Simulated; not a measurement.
**As2H2 (singlet): inputs that go wrong**

3 inputs are run for As2H2 (singlet) as typed; the log has to tell whether the result can be used and what must change.

Computed with an electronic-structure code, Gaussian basis. Level: the settings change from run to run.

20 further runs of the same task are left out: 6 that didn't finish, 14 set aside as unsound or not needed. Runs told in other sessions of the task aren't counted.

## 1. The system

The geometry is a PBE0/def2-TZVP stationary point (not a proven minimum) of the parent state, kept for this charge and spin. No spin-orbit coupling is included. The filled d shell of As may be among the frozen orbitals whatever the setting's name suggests.

4 atoms, charge 0, spin multiplicity 1.

Atoms are counted from 1 here; the program's logs count them from 0.

Bond lengths: As1–As2 2.411 Å, As1–H3 1.530 Å, As2–H4 1.530 Å. Angles: As2–As1–H3 92.6°, As1–As2–H4 92.6°.

## 2. Attempt 1

The input, in.yaml:

```yaml
crystal:
  periodic: [false, false, false]
  atoms:
    - {symbol: As, position_ang: [0.014278, -0.034459, 1.204926]}
    - {symbol: As, position_ang: [0.014281, 0.034458, -1.204926]}
    - {symbol: H, position_ang: [-1.061382, 1.049446, 1.305639]}
    - {symbol: H, position_ang: [-1.061448, -1.049378, -1.305639]}
basis:
  gaussian: {orbitals: cc-pVDZ}
magnetization: {spin_polarized: false}
correlation: {method: fic_mrcisd_q, electrons: outside_noble_gas, diis_vectors: 4}
scf: {lower_state_search: light}
```

Run with:

```bash
dft run in.yaml --threads 1 --pin off --events-out ev --progress --plain --max-ram 2393MiB
```

Output:

```text
Error: "diis_vectors" apply only to coupled cluster; leave them out
```

Run time: 0.03 s. Hardware: 1 thread of Intel Xeon Platinum 8488C, shared host.

Diagnosis: The run was refused. It says: «"diis_vectors" apply only to coupled cluster».

## 3. Attempt 2

The input, in.yaml:

```yaml
crystal:
  periodic: [false, false, false]
  atoms:
    - {symbol: As, position_ang: [0.014278, -0.034459, 1.204926]}
    - {symbol: As, position_ang: [0.014281, 0.034458, -1.204926]}
    - {symbol: H, position_ang: [-1.061382, 1.049446, 1.305639]}
    - {symbol: H, position_ang: [-1.061448, -1.049378, -1.305639]}
basis:
  gaussian: {orbitals: cc-pVDZ}
correlation: {active_space: {window: {electrons: 2, orbitals: 2}, states: [{multiplicity: 1, weights: [1, 1]}], root: 5}}
```

Same command.

Output:

```text
Error: the active space averages no state 5, counted from zero
```

It took 0.03 s on 1 thread of Intel Xeon Platinum 8488C, shared host.

What is wrong: The run was refused. The root asked for lies beyond the states averaged. To mend it, average more states or name a lower root.

## 4. Attempt 3

The input, in.yaml:

```yaml
crystal:
  periodic: [false, false, false]
  atoms:
    - {symbol: As, position_ang: [0.014278, -0.034459, 1.204926]}
    - {symbol: As, position_ang: [0.014281, 0.034458, -1.204926]}
    - {symbol: H, position_ang: [-1.061382, 1.049446, 1.305639]}
    - {symbol: H, position_ang: [-1.061448, -1.049378, -1.305639]}
basis:
  gaussian: {orbitals: cc-pVDZ}
correlation: {method: sc_nevpt2, electrons: outside_noble_gas, active_space: {window: {electrons: 2, orbitals: 2}, states: [{multiplicity: 1, weights: []}]}}
```

Launched as before.

Output:

```text
Error: set 0 has no weights, but each of its states needs one positive weight
```

Run time: 0.03 s. Hardware: 1 thread of Intel Xeon Platinum 8488C, shared host.

What is wrong: The run was refused. The list of states asked for (weights, spin or count) can't be met. To mend it, mend what the message names.

## 5. Summary

| attempt | level | ended | cause | time |
| --- | --- | --- | --- | --- |
| 1 | 'fic_mrcisd_q'/cc-pVDZ | refused | "diis_vectors" apply only to coupled cluster | 0.03 s |
| 2 | CASSCF(2,2)/cc-pVDZ | refused | the root asked for lies beyond the states averaged | 0.03 s |
| 3 | NEVPT2(2,2)/cc-pVDZ | refused | the list of states asked for (weights, spin or count) can't be met | 0.03 s |

3 refused.
